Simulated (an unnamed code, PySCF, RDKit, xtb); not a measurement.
# Isomers of C2H7NO2W, a sample narrowed down

A sample of isomers of C2H7NO2W is drawn. Aim: find which of them has the lowest free energy at 298.15 K, then its properties. The sample is small against all isomers, and the most stable one of this formula need not be in it. One structure proposed beforehand is put among the starts (marked given), to see whether the search confirms or beats it.

Plan: many cheap relaxations first (GFN2-xTB), then density-functional screening, relaxation at PBE0-D4/def2-SVP, vibrations (at GFN2-xTB) and a final energy. The numbers are computed, not measured.

1 further run of the same task is left out (set aside as unsound or not needed).

## Step 1: Possible bonding patterns

Isomers were drawn by moving bonds and hydrogen atoms under normal valences; this is a sample, not all of them. O–O, O–halogen and N–halogen bonds and N–N–N chains are not drawn. That gives 1 candidate.

| label | SMILES | spin |
| --- | --- | --- |
| c263 | C[N]=[W]([CH3])(=[O])[OH] | singlet |

Candidates are built by distance geometry, with a force field where one applies, in up to four conformers (letters a to d). 6 more come from a given structure, shaken or with two atoms exchanged.

## Step 2: Search with GFN2-xTB

All 10 starts are relaxed the same way. One of them, c948 (given structure with two atoms exchanged), in full:

start.xyz

```xyz
13
c948
C     -1.202860     1.623850    -1.185740
C      1.133590    -0.201920    -1.711240
N     -0.596090    -0.322910     0.840610
O     -1.463740    -1.227030     1.518860
O      1.298160     2.106070     0.555870
W      0.022500     0.982880    -0.212970
H     -2.459960    -1.245710     1.052500
H     -1.054090    -2.244570     1.496270
H     -1.576350    -0.942740     2.573420
H      1.617640     0.479980    -2.432340
H      0.501000    -0.879360    -2.305850
H      1.931840    -0.824590    -1.273700
H      1.848340     2.696030     1.084320
```

The run is started by

```bash
$ xtb start.xyz --gfn 2 --opt
```

The log of the run, shortened:

```text
* xtb version 6.7.1
[...]
          :  # basis functions                  37          :
[...]
          :  # electrons                        38          :
[...]
          :  Hamiltonian                  GFN2-xTB          :
[...]
          :  net charge                          0          :
          :  unpaired electrons                  0          :
[...]
   *** convergence criteria satisfied after 36 iterations ***
[...]
   *** GEOMETRY OPTIMIZATION CONVERGED AFTER 157 ITERATIONS ***
[...]
   *** convergence criteria satisfied after 3 iterations ***
[...]
         ::                     SUMMARY                     ::
         :::::::::::::::::::::::::::::::::::::::::::::::::::::
         :: total energy             -21.308341320084 Eh    ::
         :: gradient norm              0.000599927452 Eh/a0 ::
         :: HOMO-LUMO gap              0.917374532263 eV    ::
         ::.................................................::
         :: SCC energy               -21.503491388704 Eh    ::
         :: -> isotropic ES            0.061147002260 Eh    ::
         :: -> anisotropic ES          0.000450452696 Eh    ::
         :: -> anisotropic XC          0.007735307520 Eh    ::
         :: -> dispersion             -0.008479090815 Eh    ::
         :: repulsion energy           0.195150068621 Eh    ::
         :: add. restraining           0.000000000000 Eh    ::
         :: total charge               0.000000000003 e     ::
         :::::::::::::::::::::::::::::::::::::::::::::::::::::
[...]
        19        2.0000           -0.3150109              -8.5719 (HOMO)
        20                         -0.2812980              -7.6545 (LUMO)
[...]
     #   Z          covCN         q      C6AA      α(0)
     1   6          2.783     0.028    27.368     8.569
     2   6          3.685    -0.140    23.414     6.928
     3   7          1.789    -0.277    28.021     7.841
     4   8          1.973    -0.445    21.686     6.289
     5   8          1.634    -0.390    20.668     6.137
     6  74          3.932     0.042   538.010    51.158
     7   1          0.925     0.057     2.235     2.338
     8   1          0.805     0.332     0.631     1.248
     9   1          0.805     0.346     0.596     1.213
    10   1          0.924     0.056     2.248     2.344
    11   1          0.924     0.055     2.258     2.350
    12   1          0.924     0.048     2.347     2.396
    13   1          0.806     0.288     0.759     1.368
[...]
     #   Z sym  total        # sym  WBO       # sym  WBO       # sym  WBO
 ---------------------------------------------------------------------------
     1   6      3.911 --     3      1.885     6      1.080     7      0.890
     2   6      3.974 --     6      1.075    12      0.940    10      0.939
                            11      0.936
     3   7      3.199 --     1      1.885     6      1.202
     4   8      2.160 --     8      0.872     9      0.855     6      0.356
     5   8      2.390 --     6      1.395    13      0.874
     6  74      5.434 --     5      1.395     3      1.202     1      1.080
                             2      1.075     4      0.356
     7   1      0.996 --     1      0.890
     8   1      0.890 --     4      0.872
     9   1      0.880 --     4      0.855
    10   1      0.997 --     2      0.939
    11   1      0.997 --     2      0.936
[...]
molecular dipole:
                 x           y           z       tot (Debye)
 q only:        0.379      -1.050      -0.039
   full:        0.843      -0.499       0.247       2.569
molecular quadrupole (traceless):
[...]
          | TOTAL ENERGY              -21.308341320084 Eh   |
          | GRADIENT NORM               0.000599927452 Eh/α |
          | HOMO-LUMO GAP               0.917374532263 eV   |
           -------------------------------------------------
[...]
```

## Step 3: Distinct minima at GFN2-xTB

10 of the 10 relaxations converged; 5 ended on a minimum already found. 5 distinct structures remain:

| label | start | SMILES after | spin | energy (kcal/mol) | note |
| --- | --- | --- | --- | --- | --- |
| c263d | drawn | C[N]=[W]([CH3])(=[O])[OH] | singlet | 0.0 |  |
| c948 | altered | [CH3][W]1([OH])[CH][N]1.[OH2] ‡ | singlet | 36.2 | loosely bound |
| c227 | altered | [CH2][WH]([O])([OH])[N][CH3] ‡ | triplet | 39.6 |  |
| c667 | altered | C[N]=[W]([CH3])(=[O])[OH] | triplet | 60.0 |  |
| c740 | altered | [CH3][CH][WH]([N])[O].[OH2] ‡ | singlet | 73.4 | loosely bound |

‡ marks the bonded skeleton alone, with all bonds drawn single: no Lewis structure was assigned that passes a check against the bond lengths.

GFN2-xTB has no spin polarisation, so it can't rank spin states and is rough for open shells.

## Step 4: Second filter: single points

A choice of the minima (the low ones first, few conformers of a pattern, up to a cap) and the lowest that fell apart get a single point at r2SCAN-D4/def2-SVP on the tight-binding geometry. The lowest singlets are also tried as triplets at the same geometry (label ending in t). The first, c263d:

input.yaml

```yaml
crystal:
  periodic: [false, false, false]
  atoms:
    - {symbol: C, position_ang: [1.412281, 0.752795, -0.549937]}
    - {symbol: C, position_ang: [-2.004634, -1.773979, -0.994302]}
    - {symbol: "N", position_ang: [0.644481, -0.212698, -1.262788]}
    - {symbol: O, position_ang: [-1.436045, 0.200990, -3.200261]}
    - {symbol: O, position_ang: [0.134805, -2.449399, -3.337727]}
    - {symbol: W, position_ang: [-0.507336, -0.966491, -2.404557]}
    - {symbol: H, position_ang: [1.301220, 0.608075, 0.531174]}
    - {symbol: H, position_ang: [1.087196, 1.774585, -0.794118]}
    - {symbol: H, position_ang: [2.480148, 0.658855, -0.784942]}
    - {symbol: H, position_ang: [-2.594107, -0.996168, -0.483599]}
    - {symbol: H, position_ang: [-1.578696, -2.411598, -0.202147]}
    - {symbol: H, position_ang: [-2.729269, -2.395358, -1.550657]}
    - {symbol: H, position_ang: [0.609460, -3.113821, -3.850829]}
basis:
  gaussian:
    orbitals: def2-SVP
total_charge: 0
hamiltonian:
  xc: {name: r2SCAN}
  dispersion: d4
scf:
  lower_state_search: "off"
output: {orbitals: {seedname: orbitals}}
```

The run is started by

```bash
$ dft run input.yaml --threads 2 --pin off --max-ram 6090MiB --events-out events.jsonl --progress --plain --runs-dir runs
```

The log of the run, shortened:

```text
Warning: RAYON_NUM_THREADS=2 ignored (pool sized by the plan → 2); use --threads N
Functional definition: r2SCAN
  name "r2SCAN"
[...]
1487 factors; their error is unknown
[...]
mean field -9592.06495235 eV, -352.5018852635 hartree, gradient 2.7e-6 eV, S^2 0.000000; 0 other end points of the search recorded, 0 dependent functions left out
reference -9592.06497489 eV, -352.5018860922 hartree; 28, 28 occupied and 109, 109 virtual orbitals, 1487 factors
Total energy: -9592.13907102 eV, -352.5046090746 hartree
Checks for a lower state left out: stability, starts, cluster_reference, orbital_swaps, neighbouring_geometries, increment
```

It took 3.6 s on 2 threads of Arm Neoverse V1, shared host; peak memory 0.17 GiB.

Relative energies in kcal/mol, each column from its lowest structure that stays in one piece:

| label | SMILES | spin | GFN2-xTB | r2SCAN-D4/def2-SVP |
| --- | --- | --- | --- | --- |
| c263d | C[N]=[W]([CH3])(=[O])[OH] | singlet | 0.0 | 0.0 |
| c667 | C[N]=[W]([CH3])(=[O])[OH] | triplet | 60.0 | 69.0 |
| c948 | [CH3][W]1([OH])[CH][N]1.[OH2] ‡ | singlet | 36.2 | 93.2 |
| c948t | [CH3][W]1([OH])[CH][N]1.[OH2] ‡ | triplet | – | 105.4 |
| c227 | [CH2][WH]([O])([OH])[N][CH3] ‡ | triplet | 39.6 | 106.2 |

‡ marks the bonded skeleton alone, with all bonds drawn single: no Lewis structure was assigned that passes a check against the bond lengths.

## Step 5: Refinement at PBE0-D4/def2-SVP

3 candidates are relaxed at PBE0-D4/def2-SVP (chosen among the lowest in one piece, with other spins of them). The first, c263d:

input.yaml: that of step 4 with these lines changed.

```diff
@@ -5,3 +5,3 @@
     - {symbol: C, position_ang: [-2.004634, -1.773979, -0.994302]}
-    - {symbol: "N", position_ang: [0.644481, -0.212698, -1.262788]}
+    - {symbol: N, position_ang: [0.644481, -0.212698, -1.262788]}
     - {symbol: O, position_ang: [-1.436045, 0.200990, -3.200261]}
@@ -19,8 +19,8 @@
     orbitals: def2-SVP
-total_charge: 0
-hamiltonian:
-  xc: {name: r2SCAN}
-  dispersion: d4
 scf:
   lower_state_search: "off"
-output: {orbitals: {seedname: orbitals}}
+relax:
+  f_tol: 0.006
+hamiltonian:
+  xc: pbe0
+  dispersion: d4
```

The run is started by

```bash
$ dft run input.yaml --threads 2 --pin off --max-ram 6090MiB --events-out events.jsonl --progress --plain --runs-dir runs
```

The log of the run, shortened:

```text
Warning: RAYON_NUM_THREADS=2 ignored (pool sized by the plan → 2); use --threads N
[...]
Functional definition: PBE0
  name "PBE0"
[...]
1502 factors; integrals over basis functions are off by at most 3.4e-4 eV
[...]
mean field -9585.90990926 eV, -352.2756916023 hartree, gradient 4.1e-6 eV, S^2 0.000000; 0 other end points of the search recorded, 0 dependent functions left out
[...]
reference -9585.90995961 eV, -352.2756934525 hartree; 28, 28 occupied and 109, 109 virtual orbitals, 1502 factors
relax step   1: F+E_penalty+E_count = -9586.15798497 eV  Δ(F+E_penalty+E_count) = +0.000e0 eV  max|allowed force component| = 3.234e0 eV/Å  Δτ_max = 0.0000 Å  (19 SCF iters, accepted)
[...]
relax step   5: F+E_penalty+E_count = -9586.38743253 eV  Δ(F+E_penalty+E_count) = -1.688e-2 eV  max|allowed force component| = 2.461e-1 eV/Å  Δτ_max = 0.0794 Å  (23 SCF iters, accepted)
[...]
Atom 4 at     0.073342    -2.403182    -3.430070 Å, force    -0.000528     0.000379     0.000568 eV/Å
Atom 5 at    -0.601213    -1.026239    -2.312173 Å, force     0.002114     0.000608    -0.000563 eV/Å
Atom 6 at     1.251148     0.660334     0.441978 Å, force    -0.000772     0.000067    -0.000169 eV/Å
Atom 7 at     1.063962     1.671135    -1.019448 Å, force    -0.000308     0.000120    -0.000248 eV/Å
Atom 8 at     2.450355     0.549163    -0.863566 Å, force     0.000650     0.000170     0.000565 eV/Å
Atom 9 at    -2.444020    -0.997455    -0.311307 Å, force     0.000058     0.000157    -0.000133 eV/Å
Atom 10 at    -1.608912    -2.574242    -0.336612 Å, force     0.000183    -0.000545     0.000001 eV/Å
Atom 11 at    -2.892257    -2.213085    -1.541930 Å, force     0.000464     0.000349    -0.000060 eV/Å
Atom 12 at     0.962008    -2.763670    -3.503404 Å, force     0.000016     0.000287    -0.000231 eV/Å
Dipole moment:     0.496410    -0.318730     0.352869 e Å
Checks for a lower state left out: stability, starts, cluster_reference, orbital_swaps, neighbouring_geometries, increment
```

Wall time 80 s (2 threads of Arm Neoverse V1, shared host); peak memory 0.34 GiB.

Energy change by step (eV): 0.0000, -0.0944, -0.1998, -0.2126, -0.2294, -0.2614, -0.2183, -0.2829, -0.2945, -0.2875, -0.3002, -0.3022, -0.3022, -0.3023, -0.3023, -0.3024, -0.3024.

After the run. Bond lengths: C1–N3 1.419 Å, C2–W6 2.117 Å, N3–W6 1.749 Å, O4–W6 1.711 Å, O5–W6 1.898 Å, C1–H7 1.104 Å, C1–H8 1.105 Å, C1–H9 1.104 Å, C2–H10 1.101 Å, C2–H11 1.102 Å, C2–H12 1.104 Å, O5–H13 0.962 Å. Some angles: C1–N3–W6 154.4°, C2–W6–N3 103.0°, C2–W6–O4 105.4°, C2–W6–O5 110.9°, N3–W6–O4 109.3°, N3–W6–O5 112.6°, O4–W6–O5 114.8°, N3–C1–H7 110.1°, N3–C1–H8 112.2°, N3–C1–H9 110.8°.

## Step 6: After refinement

| label | spin | r2SCAN-D4/def2-SVP (kcal/mol) | PBE0-D4/def2-SVP, relaxed (kcal/mol) | time | note |
| --- | --- | --- | --- | --- | --- |
| c263d | singlet | 0.0 | 0.0 | 80 s |  |
| c667 | triplet | 69.0 | 61.6 | 8.2 min |  |
| c948 | singlet | 93.2 | 75.2 | 75 s | rearranged to [CH3][W]1([OH])([OH2])[CH][N]1 ‡ |

‡ marks the bonded skeleton alone, with all bonds drawn single: no Lewis structure was assigned that passes a check against the bond lengths.

c263d: Bond lengths: C1–N3 1.419 Å, C2–W6 2.117 Å, N3–W6 1.749 Å, O4–W6 1.711 Å, O5–W6 1.898 Å, C1–H7 1.104 Å, C1–H8 1.105 Å, C1–H9 1.104 Å, C2–H10 1.101 Å, C2–H11 1.102 Å, C2–H12 1.104 Å, O5–H13 0.962 Å. Some angles: C1–N3–W6 154.4°, C2–W6–N3 103.0°, C2–W6–O4 105.4°, C2–W6–O5 110.9°, N3–W6–O4 109.3°, N3–W6–O5 112.6°, O4–W6–O5 114.8°, N3–C1–H7 110.1°, N3–C1–H8 112.2°, N3–C1–H9 110.8°.

c667: Bond lengths: C1–N3 1.405 Å, C2–W6 2.116 Å, N3–W6 1.941 Å, O4–W6 1.706 Å, O5–W6 1.914 Å, C1–H7 1.111 Å, C1–H8 1.108 Å, C1–H9 1.105 Å, C2–H10 1.106 Å, C2–H11 1.101 Å, C2–H12 1.104 Å, O5–H13 0.962 Å. Some angles: C1–N3–W6 141.8°, C2–W6–N3 119.1°, C2–W6–O4 99.7°, C2–W6–O5 95.9°, N3–W6–O4 103.8°, N3–W6–O5 105.6°, O4–W6–O5 134.0°, N3–C1–H7 107.6°, N3–C1–H8 114.1°, N3–C1–H9 112.4°.

c948: Bond lengths: C1–N3 1.305 Å, C1–W6 1.931 Å, C2–W6 2.132 Å, N3–W6 1.933 Å, O4–W6 2.226 Å, O5–W6 1.885 Å, C1–H7 1.097 Å, O4–H8 0.971 Å, O4–H9 0.976 Å, C2–H10 1.103 Å, C2–H11 1.105 Å, C2–H12 1.114 Å, O5–H13 0.961 Å. Some angles: C1–N3–W6 70.2°, N3–C1–W6 70.4°, C1–W6–C2 111.8°, C1–W6–N3 39.5°, C1–W6–O4 115.5°, C1–W6–O5 117.0°, C2–W6–N3 110.8°, C2–W6–O4 80.0°, C2–W6–O5 110.8°, N3–W6–O4 76.3°.

## Step 7: Vibrations and thermal terms

The lowest few in one piece go on as finalists. In this search the thermal terms come from GFN2-xTB at its own nearest minimum. The first, c263d:

start.xyz

```xyz
13
c263d
C      1.374152     0.675501    -0.654637
C     -2.050399    -1.787123    -0.969554
N      0.619067    -0.370210    -1.245226
O     -1.377728     0.254859    -3.138741
O      0.073342    -2.403182    -3.430070
W     -0.601213    -1.026239    -2.312173
H      1.251148     0.660334     0.441978
H      1.063962     1.671135    -1.019448
H      2.450355     0.549163    -0.863566
H     -2.444020    -0.997455    -0.311307
H     -1.608912    -2.574242    -0.336612
H     -2.892257    -2.213085    -1.541930
H      0.962008    -2.763670    -3.503404
```

The run is started by

```bash
$ xtb start.xyz --gfn 2 --ohess tight
```

The log of the run, shortened:

```text
* xtb version 6.7.1
[...]
          :  # basis functions                  37          :
[...]
          :  # electrons                        38          :
[...]
          :  Hamiltonian                  GFN2-xTB          :
[...]
          :  net charge                          0          :
          :  unpaired electrons                  0          :
[...]
   *** convergence criteria satisfied after 25 iterations ***
[...]
   *** GEOMETRY OPTIMIZATION CONVERGED AFTER 21 ITERATIONS ***
[...]
   *** convergence criteria satisfied after 3 iterations ***
[...]
         ::                     SUMMARY                     ::
         :::::::::::::::::::::::::::::::::::::::::::::::::::::
         :: total energy             -21.366034417638 Eh    ::
         :: gradient norm              0.000277248598 Eh/a0 ::
         :: HOMO-LUMO gap              2.506721597928 eV    ::
         ::.................................................::
         :: SCC energy               -21.544301885795 Eh    ::
         :: -> isotropic ES            0.033263233465 Eh    ::
         :: -> anisotropic ES          0.009768700704 Eh    ::
         :: -> anisotropic XC          0.007545844979 Eh    ::
         :: -> dispersion             -0.007997364540 Eh    ::
         :: repulsion energy           0.178267468158 Eh    ::
         :: add. restraining           0.000000000000 Eh    ::
         :: total charge               0.000000000000 e     ::
         :::::::::::::::::::::::::::::::::::::::::::::::::::::
[...]
        19        2.0000           -0.3403492              -9.2614 (HOMO)
        20                         -0.2482288              -6.7547 (LUMO)
[...]
molecular dipole:
                 x           y           z       tot (Debye)
 q only:        0.485      -1.126       0.709
   full:        0.602      -1.992      -0.072       5.293
molecular quadrupole (traceless):
[...]
          | TOTAL ENERGY              -21.366034417623 Eh   |
          | TOTAL ENTHALPY            -21.266770824622 Eh   |
          | TOTAL FREE ENERGY         -21.314913677467 Eh   |
          | GRADIENT NORM               0.000277369643 Eh/α |
[...]
```

## Step 8: Thermal terms of the finalists

As xtb prints them, at 298.15 K, with its own treatment of low modes:

| label | SMILES | spin | lowest mode (cm⁻¹) | zero-point (kcal/mol) | G − E (kcal/mol) |
| --- | --- | --- | --- | --- | --- |
| c263d | C[N]=[W]([CH3])(=[O])[OH] | singlet | 51 | 55.2 | 32.1 |
| c667 | C[N]=[W]([CH3])(=[O])[OH] | triplet | 63 | 54.2 | 31.0 |
| c948 | [CH3][W]1([OH])([OH2])[CH][N]1 ‡ | singlet | 75 | 54.9 | 32.2 |

‡ marks the bonded skeleton alone, with all bonds drawn single: no Lewis structure was assigned that passes a check against the bond lengths.

## Step 9: Energies at the top level

Each finalist gets a single point at CCSD(T)/def2-SVP + MP2/def2-TZVPP - MP2/def2-SVP.

c263d, CCSD(T)/def2-SVP:

input.yaml

```yaml
basis:
  gaussian:
    orbitals: def2-SVP
crystal:
  periodic: [false, false, false]
  atoms:
    - {symbol: C, position_ang: [1.374152, 0.675501, -0.654637]}
    - {symbol: C, position_ang: [-2.050399, -1.787123, -0.969554]}
    - {symbol: N, position_ang: [0.619067, -0.370210, -1.245226]}
    - {symbol: O, position_ang: [-1.377728, 0.254859, -3.138741]}
    - {symbol: O, position_ang: [0.073342, -2.403182, -3.430070]}
    - {symbol: W, position_ang: [-0.601213, -1.026239, -2.312173]}
    - {symbol: H, position_ang: [1.251148, 0.660334, 0.441978]}
    - {symbol: H, position_ang: [1.063962, 1.671135, -1.019448]}
    - {symbol: H, position_ang: [2.450355, 0.549163, -0.863566]}
    - {symbol: H, position_ang: [-2.444020, -0.997455, -0.311307]}
    - {symbol: H, position_ang: [-1.608912, -2.574242, -0.336612]}
    - {symbol: H, position_ang: [-2.892257, -2.213085, -1.541930]}
    - {symbol: H, position_ang: [0.962008, -2.763670, -3.503404]}
correlation:
  method: ccsd_t
  frozen_orbitals: {H: 0, "N": 1, C: 1, O: 1, W: 0}
```

The run is started by

```bash
$ dft run input.yaml --threads 2 --pin off --max-ram 6090MiB --events-out events.jsonl --progress --plain --runs-dir runs
```

The log of the run, shortened:

```text
Warning: RAYON_NUM_THREADS=2 ignored (pool sized by the plan → 2); use --threads N
Functional definition: HF
  name "HF"
[...]
1372 factors; integrals over basis functions are off by at most 1.2e-3 eV
[...]
mean field -9529.62305033 eV, -350.2071876891 hartree, gradient 2.1e-6 eV, S^2 0.000000; 0 other end points of the search recorded, 0 dependent functions left out
5 core orbitals not correlated: weight in the atoms' cores, before any rotation towards them, 1.000 or more for the frozen orbitals, at most 0.000 for the correlated occupied ones
reference -9529.62305033 eV, -350.2071876891 hartree; 23, 23 occupied and 109, 109 virtual orbitals, 1372 factors
second order -33.55815312 eV of doubles, -0.00000000 eV of singles
cycle   1  -31.00459849 eV  change     2.6e0 eV  update   2.7e-1
[...]
cycle  14  -32.95769121 eV  change    9.7e-6 eV  update   3.6e-6
perturbative correction -1.49051883 eV, -0.0547755568 hartree
Total energy: -9564.07126037 eV, -351.4731360584 hartree
```

It took 80 s on 2 threads of Arm Neoverse V1, shared host; peak memory 1.2 GiB.

## Step 10: c263d at MP2/def2-TZVPP

input.yaml: that of step 9 with these lines changed.

```diff
@@ -1,4 +1 @@
-basis:
-  gaussian:
-    orbitals: def2-SVP
 crystal:
@@ -19,4 +16,7 @@
     - {symbol: H, position_ang: [0.962008, -2.763670, -3.503404]}
+basis:
+  gaussian:
+    orbitals: def2-TZVPP
 correlation:
-  method: ccsd_t
+  method: mp2
   frozen_orbitals: {H: 0, "N": 1, C: 1, O: 1, W: 0}
```

The run is started by

```bash
$ dft run input.yaml --threads 2 --pin off --max-ram 6090MiB --events-out events.jsonl --progress --plain --runs-dir runs
```

The log of the run:

```text
Warning: RAYON_NUM_THREADS=2 ignored (pool sized by the plan → 2); use --threads N
Functional definition: HF
  name "HF"
  exchange = exact_x
  correlation = 0
1904 factors; integrals over basis functions are off by at most 1.1e-3 eV
mean field evaluation 1: about -9528.3698 eV, gradient 7.7e1 eV
mean field evaluation 2: about -9528.6913 eV, gradient 7.7e1 eV
mean field evaluation 4: about -9539.5510 eV, gradient 1.2e1 eV
mean field evaluation 8: about -9539.9273 eV, gradient 1.4e0 eV
mean field evaluation 16: about -9539.9338 eV, gradient 1.8e-6 eV
mean field -9539.93378927 eV, -350.5861003564 hartree, gradient 2.0e-6 eV, S^2 0.000000; 0 other end points of the search recorded, 0 dependent functions left out
5 core orbitals not correlated: weight in the atoms' cores, before any rotation towards them, 1.000 or more for the frozen orbitals, at most 0.000 for the correlated occupied ones
reference -9539.93378927 eV, -350.5861003564 hartree; 23, 23 occupied and 281, 281 virtual orbitals, 1904 factors
second order -42.63522318 eV of doubles, -0.00000000 eV of singles
Total energy: -9582.56901245 eV, -352.1529159090 hartree
```

Wall time 14 s (2 threads of Arm Neoverse V1, shared host); peak memory 0.94 GiB.

(Continued in part 2 of 2.)
